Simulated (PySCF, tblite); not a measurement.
# CH11GeNSi2: geometry, infrared bands and NMR shifts

Aim: predict the infrared bands and NMR shifts of CH11GeNSi2 (`C[N]([SiH3])[GeH2][SiH3]`).

Programs: tblite 0.8.0 and PySCF 2.14.0, with density-fitted response routines of our own. Each step states its level of theory. These are calculated values for one molecule in the gas phase, unless marked as measured. Atoms are numbered from 0 throughout.

### 1 The starting structure

16 atoms, charge 0, multiplicity 1; geometry from: force field or distance geometry start.

Bonds of the start (Å): C0–N1 1.42, N1–Si2 1.74, N1–Ge3 1.81, Ge3–Si4 2.31, C0–H5 1.11, C0–H6 1.13, C0–H7 1.11, Si2–H8 1.47, Si2–H9 1.49, Si2–H10 1.48, Ge3–H11 1.57, Ge3–H12 1.54, Si4–H13 1.49, Si4–H14 1.46, Si4–H15 1.46.

### 2 Geometry optimisation with GFN2-xTB

What the job is given:

```
{"job": {"kind": "relax", "xc": "GFN2-xTB", "basis": "xTB"}, "charge": 0, "multiplicity": 1}
C     -1.466100    -1.439000    -0.307100
N     -0.877200    -0.153600    -0.482500
Si    -1.522600     1.177500     0.427100
Ge     0.860900    -0.079000    -0.988900
Si     2.373300     0.339300     0.708500
H     -1.558100    -1.773700     0.744500
H     -2.448600    -1.541000    -0.853100
H     -0.800000    -2.175700    -0.807000
H     -1.595700     0.885000     1.862700
H     -2.865400     1.581600    -0.085500
H     -0.630300     2.343900     0.285400
H      1.252800    -1.479900    -1.573200
H      1.028300     1.028900    -2.049200
H      3.485900     1.115200     0.099000
H      1.811200     1.099200     1.819700
H      2.944000    -0.919700     1.188100
```

The run is started by

```bash
> OMP_NUM_THREADS=1 python probes_run.py task.json out
```

This one command runs all jobs of the session in turn.

The program printed:

```text
step      E/eV     max force
  0    -437.36476    1.653
  1    -437.44753    0.613
  2    -437.48603    0.487
  3    -437.50570    0.429
  4    -437.53784    0.435
  5    -437.56165    0.409
  6    -437.58062    0.362
  7    -437.59358    0.311
  8    -437.60501    0.311
  9    -437.61471    0.314
 10    -437.62122    0.189
 11    -437.62523    0.122
 12    -437.62855    0.164
 13    -437.63205    0.166
 14    -437.63569    0.133
 15    -437.63842    0.101
 16    -437.63978    0.074
 17    -437.64050    0.068
 18    -437.64130    0.071
 19    -437.64256    0.097
 20    -437.64430    0.118
 21    -437.64602    0.115
 22    -437.64714    0.085
 23    -437.64777    0.063
 24    -437.64820    0.050
 25    -437.64853    0.039
 26    -437.64876    0.037
 27    -437.64892    0.041
 28    -437.64904    0.039
 29    -437.64917    0.034
 30    -437.64932    0.043
 31    -437.64950    0.036
 32    -437.64968    0.041
 33    -437.64986    0.036
 34    -437.65004    0.046
 35    -437.65023    0.045
 36    -437.65043    0.045
 37    -437.65065    0.050
 38    -437.65085    0.041
 39    -437.65104    0.052
 40    -437.65126    0.049
 41    -437.65152    0.044
 42    -437.65175    0.032
 43    -437.65193    0.028
 44    -437.65210    0.031
 45    -437.65231    0.044
 46    -437.65264    0.054
 47    -437.65306    0.050
 48    -437.65342    0.046
 49    -437.65374    0.046
 50    -437.65411    0.059
 51    -437.65449    0.059
 52    -437.65479    0.042
 53    -437.65499    0.031
 54    -437.65514    0.032
 55    -437.65530    0.047
 56    -437.65553    0.054
 57    -437.65580    0.043
 58    -437.65604    0.045
 59    -437.65626    0.043
 60    -437.65653    0.038
 61    -437.65682    0.051
 62    -437.65704    0.045
 63    -437.65722    0.035
 64    -437.65738    0.048
 65    -437.65759    0.058
 66    -437.65793    0.059
 67    -437.65872    0.044
 68    -437.65898    0.037
 69    -437.65918    0.038
 70    -437.65944    0.050
 71    -437.65978    0.055
 72    -437.66029    0.052
 73    -437.66086    0.059
 74    -437.66152    0.067
 75    -437.66226    0.080
 76    -437.66332    0.111
 77    -437.66478    0.132
 78    -437.66579    0.175
 79    -437.66576    0.167
 80    -437.66783    0.050
 81    -437.66833    0.048
 82    -437.66938    0.063
 83    -437.66982    0.066
 84    -437.67119    0.082
 85    -437.67218    0.074
 86    -437.67333    0.065
 87    -437.67407    0.048
 88    -437.67454    0.044
 89    -437.67491    0.049
 90    -437.67544    0.059
 91    -437.67608    0.073
 92    -437.67636    0.081
 93    -437.67711    0.044
 94    -437.67740    0.035
 95    -437.67768    0.033
 96    -437.67790    0.040
 97    -437.67825    0.044
 98    -437.67858    0.043
 99    -437.67893    0.043
100    -437.67927    0.039
101    -437.67961    0.043
102    -437.67987    0.033
103    -437.68006    0.031
104    -437.68026    0.034
105    -437.68060    0.057
106    -437.68110    0.067
107    -437.68158    0.050
108    -437.68183    0.028
109    -437.68191    0.021
110    -437.68196    0.025
111    -437.68206    0.024
112    -437.68241    0.028
113    -437.68295    0.048
114    -437.68370    0.061
115    -437.68440    0.058
116    -437.68504    0.061
117    -437.68549    0.045
118    -437.68583    0.043
119    -437.68614    0.042
120    -437.68641    0.035
121    -437.68665    0.044
122    -437.68687    0.042
123    -437.68706    0.033
124    -437.68720    0.017
125    -437.68725    0.015
126    -437.68728    0.013
127    -437.68732    0.018
128    -437.68736    0.017
129    -437.68741    0.015
130    -437.68745    0.017
131    -437.68749    0.014
132    -437.68751    0.014
133    -437.68754    0.010
```

Along the way: (not every step is listed)

| step | energy from step 0 (eV) | largest force (eV/Å) |
| --- | --- | --- |
| 0 | 0.0000 | 1.6531 |
| 1 | -0.0828 | 0.6127 |
| 2 | -0.1213 | 0.4874 |
| 3 | -0.1409 | 0.4291 |
| 4 | -0.1731 | 0.4352 |
| 5 | -0.1969 | 0.4085 |
| 6 | -0.2159 | 0.3617 |
| 7 | -0.2288 | 0.3112 |
| 8 | -0.2403 | 0.3113 |
| 20 | -0.2795 | 0.1175 |
| 32 | -0.2849 | 0.0411 |
| 44 | -0.2873 | 0.0308 |
| 56 | -0.2908 | 0.0536 |
| 68 | -0.2942 | 0.0369 |
| 80 | -0.3031 | 0.0501 |
| 92 | -0.3116 | 0.0811 |
| 104 | -0.3155 | 0.0344 |
| 116 | -0.3203 | 0.0607 |
| 128 | -0.3226 | 0.0165 |
| 129 | -0.3227 | 0.0151 |
| 130 | -0.3227 | 0.0168 |
| 131 | -0.3227 | 0.0144 |
| 132 | -0.3227 | 0.0139 |
| 133 | -0.3228 | 0.0100 |

Close pairs (by a distance rule), those that changed most:

| bond | before (Å) | after (Å) | change (Å) |
| --- | --- | --- | --- |
| Ge3–H11 | 1.568 | 1.524 | -0.044 |
| N1–Ge3 | 1.812 | 1.853 | +0.041 |
| C0–H6 | 1.129 | 1.090 | -0.038 |
| Ge3–Si4 | 2.312 | 2.348 | +0.037 |
| Ge3–H12 | 1.543 | 1.512 | -0.030 |
| Si2–H9 | 1.493 | 1.464 | -0.029 |
| Si4–H13 | 1.487 | 1.463 | -0.024 |
| C0–N1 | 1.425 | 1.448 | +0.024 |

The final coordinates are the input of the step that follows.

### 3 Vibrational analysis with GFN2-xTB

What the job is given:

```
{"job": {"kind": "ir", "xc": "GFN2-xTB", "basis": "xTB"}, "charge": 0, "multiplicity": 1}
C     -1.210713    -1.382752    -0.112074
N     -0.839081    -0.049458    -0.538547
Si    -1.713185     1.272695     0.141365
Ge     0.941875     0.130574    -1.019046
Si     2.403341     0.004851     0.814941
H     -0.849820    -1.618398     0.897056
H     -2.295934    -1.489177    -0.112455
H     -0.789736    -2.119541    -0.801872
H     -1.403362     1.502266     1.565910
H     -3.131315     0.932107     0.010522
H     -1.328598     2.448228    -0.635961
H      1.092631    -0.968630    -2.064053
H      0.950267     1.416043    -1.815600
H      3.661510     0.689999     0.519958
H      1.795392     0.629887     1.991897
H      2.709129    -1.389749     1.146548
```

The program printed:

```text
mode    cm-1     km/mol
  1     -13.2      0.03
  2      39.5      0.08
  3      70.4      0.51
  4     117.4      0.48
  5     174.3      0.78
  6     193.3      2.58
  7     224.6     13.18
  8     279.3      5.35
  9     335.9     42.39
 10     357.6      2.57
 11     453.9     17.20
 12     460.9     18.19
 13     476.2      2.65
 14     574.0     57.63
 15     600.2     37.57
 16     657.2     75.85
 17     668.4    732.58
 18     745.6     94.40
 19     767.7    549.80
 20     780.3     73.25
 21     787.1     92.97
 22     801.3    264.28
 23     816.0    326.08
 24     847.3     64.75
 25     866.3    305.68
 26    1098.6     12.89
 27    1126.4     42.69
 28    1173.9    107.26
 29    1427.8      0.44
 30    1494.8      5.36
 31    1505.2      2.04
 32    1806.4    439.48
 33    1918.4    499.79
 34    2130.6    329.18
 35    2235.2    331.67
 36    2236.9    201.51
 37    2245.7    288.75
 38    2262.1    116.18
 39    2265.6    528.23
 40    2871.9     73.61
 41    2939.5     42.16
 42    2980.9     48.66
```

The strongest bands and the atoms that carry them (share of the mass-weighted mode):

| cm⁻¹ | km/mol | atoms |
| --- | --- | --- |
| 668 | 732.6 | H11 59 %, H12 13 % |
| 768 | 549.8 | H14 20 %, H15 18 %, H13 17 %, H11 15 % |
| 816 | 326.1 | H9 41 %, H8 35 %, H10 12 % |
| 1806 | 439.5 | H11 84 %, H12 15 % |
| 1918 | 499.8 | H12 84 %, H11 14 % |
| 2131 | 329.2 | H8 96 % |
| 2235 | 331.7 | H15 51 %, H9 44 % |
| 2266 | 528.2 | H10 79 %, H13 14 % |

### 4 NMR shieldings: PBE0/pcSseg-1

Settings changed since step 3:

```diff
@@ -1,2 +1,2 @@
-{"job": {"kind": "ir", "xc": "GFN2-xTB", "basis": "xTB"}, "charge": 0, "multiplicity": 1}
+{"job": {"kind": "nmr", "xc": "PBE0", "basis": "pcSseg-1"}, "charge": 0, "multiplicity": 1}
 C     -1.210713    -1.382752    -0.112074
```

Method: GIAO PBE0/pcSseg-1 NMR shielding, non-relativistic, gas phase.

The program printed:

```text
coarse grid: 57736 points
cycle   1  E = -2754.5086909384  dE = -5.539e-01  |g| = 9.194e-01  |ddm| = 3.597e+00
cycle   2  E = -2754.4238582265  dE =  8.483e-02  |g| = 1.070e+00  |ddm| = 1.239e+00
cycle   3  E = -2754.5706888999  dE = -1.468e-01  |g| = 2.204e-01  |ddm| = 9.651e-01
cycle   4  E = -2754.5807197554  dE = -1.003e-02  |g| = 6.320e-02  |ddm| = 2.268e-01
cycle   5  E = -2754.5812934840  dE = -5.737e-04  |g| = 8.339e-03  |ddm| = 5.775e-02
cycle   6  E = -2754.5813073762  dE = -1.389e-05  |g| = 1.612e-03  |ddm| = 1.073e-02
cycle   7  E = -2754.5813080907  dE = -7.145e-07  |g| = 3.684e-04  |ddm| = 2.349e-03
final grid: 118184 points
cycle   8  E = -2754.5813122522  dE = -7.846e-08  |g| = 3.901e-04  |ddm| = 1.809e-03
cycle   9  E = -2754.5813122427  dE =  9.595e-09  |g| = 4.443e-04  |ddm| = 6.453e-04
cycle  10  E = -2754.5813122910  dE = -4.830e-08  |g| = 1.840e-05  |ddm| = 3.259e-04
cycle  11  E = -2754.5813122910  dE = -6.321e-11  |g| = 5.979e-06  |ddm| = 2.498e-05
converged SCF energy = -2754.5813122910

GIAO shielding tensors (ppm)
atom      isotropic    diamagn.    paramagn.     s11        s22        s33       span
  0 C      145.714     245.427     -99.713    124.946    125.679    186.516     61.570
  1 N      266.370     331.194     -64.825    241.441    270.238    287.431     45.990
  2 Si     394.338     881.856    -487.518    340.740    357.865    484.411    143.670
  3 Ge    1439.913    2759.168   -1319.255   1286.857   1355.183   1677.700    390.843
  4 Si     468.955     880.271    -411.316    462.387    469.854    474.623     12.236
  5 H       28.926      31.065      -2.140     24.106     26.872     35.799     11.693
  6 H       28.823      29.946      -1.123     24.060     26.276     36.132     12.072
  7 H       28.892      30.377      -1.486     23.992     26.860     35.823     11.830
  8 H       26.977      30.655      -3.678     22.788     25.492     32.651      9.863
  9 H       27.117      30.379      -3.262     23.543     24.900     32.909      9.366
 10 H       27.105      30.995      -3.889     23.125     25.839     32.353      9.228
 11 H       26.844      30.307      -3.463     20.206     22.632     37.694     17.489
 12 H       26.714      30.870      -4.157     19.776     22.914     37.451     17.675
 13 H       28.308      28.330      -0.022     24.589     25.645     34.690     10.101
 14 H       28.005      29.013      -1.008     23.839     26.857     33.319      9.480
 15 H       28.023      28.609      -0.586     24.240     25.970     33.859      9.618
```

Wall time 48 s (1 thread of Arm Neoverse N1, shared host); peak memory 0.96 GiB.

Shifts follow as δ = σ(reference) − σ, with reference shieldings (ppm) from runs at the same level and on the same kind of geometry: 1H TMS 31.72, 13C TMS 186.9, 29Si TMS 349.2, 15N NH3 267.7, 73Ge GeMe4 1331. The references are single molecules in the gas phase, so shifts against H2O, NH3, PH3, H3PO4 or CFCl3 are not on the usual liquid scales and can be off by tens of ppm. Atoms listed in one row are averaged.

| atoms | environment | σ (ppm) | δ (ppm) |
| --- | --- | --- | --- |
| C0 | methyl carbon bonded to N | 145.7 | 41.2 |
| H11, H12 | hydrogen on a germanium bonded to N, Si | 26.78 | 4.94 |
| H8, H9, H10 | hydrogen on a silicon bonded to N | 27.07 | 4.65 |
| H13, H14, H15 | hydrogen on a silicon bonded to Ge | 28.11 | 3.60 |
| H5, H6, H7 | hydrogen on a methyl carbon bonded to N | 28.88 | 2.84 |
| N1 | nitrogen bonded to C, Ge, Si | 266.4 | 1.4 |
| Si2 | silicon bonded to N, 3 H | 394.3 | -45.2 |
| Si4 | silicon bonded to Ge, 3 H | 469.0 | -119.8 |
| Ge3 | germanium bonded to N, Si, 2 H | 1440 | -109 |

The run also stored atomic charges by several schemes (e):

| atoms | Mulliken | IAO | Hirshfeld | ESP fit |
| --- | --- | --- | --- | --- |
| C0 | -0.07 | -0.30 | -0.08 | -0.41 |
| N1 | -0.97 | -0.72 | -0.26 | -0.32 |
| Si2 | 0.63 | 0.73 | 0.33 | 0.43 |
| Ge3 | 0.19 | 0.47 | 0.29 | 0.21 |
| Si4 | 0.35 | 0.28 | 0.22 | 0.24 |

Mayer bond orders: C0–N1 0.94, N1–Si2 0.96, N1–Ge3 0.81, Ge3–Si4 0.88.

### 5 Outcome

| quantity | value |
| --- | --- |
| strongest single infrared mode (GFN2-xTB) | 668 cm⁻¹, 733 km/mol |
| zero-point energy (GFN2-xTB) | 65.5 kcal/mol |
| 13C shifts against TMS (PBE0/pcSseg-1) | 41.2 ppm |
| 1H shifts against TMS (PBE0/pcSseg-1, means over atoms taken as alike) | 4.94, 4.65, 3.60, 2.84 ppm |
| 15N shifts against NH3 (PBE0/pcSseg-1) | 1.4 ppm |
| 29Si shifts against TMS (PBE0/pcSseg-1) | -45.2, -119.8 ppm |
| 73Ge shifts against GeMe4 (PBE0/pcSseg-1) | -109 ppm |

In words: Relaxing lowered the energy by 0.323 eV in 133 steps; the close pair that moved most is Ge3–H11, from 1.568 to 1.524 Å. The lowest mode is slightly imaginary (13i cm⁻¹), a soft motion within the noise of the Hessian, so the minimum is not strictly shown. The strongest single mode, at 668 cm⁻¹, moves mainly H11. GFN2-xTB is a fitted tight-binding method: band positions and strengths are rough. Its intensities can rank the bands wrongly. At PBE0/pcSseg-1: The largest span, 391 ppm, is at Ge3, where the paramagnetic term is -1319 ppm. Spin-orbit coupling is left out, which matters for shieldings and couplings at and beside the heavy atoms.
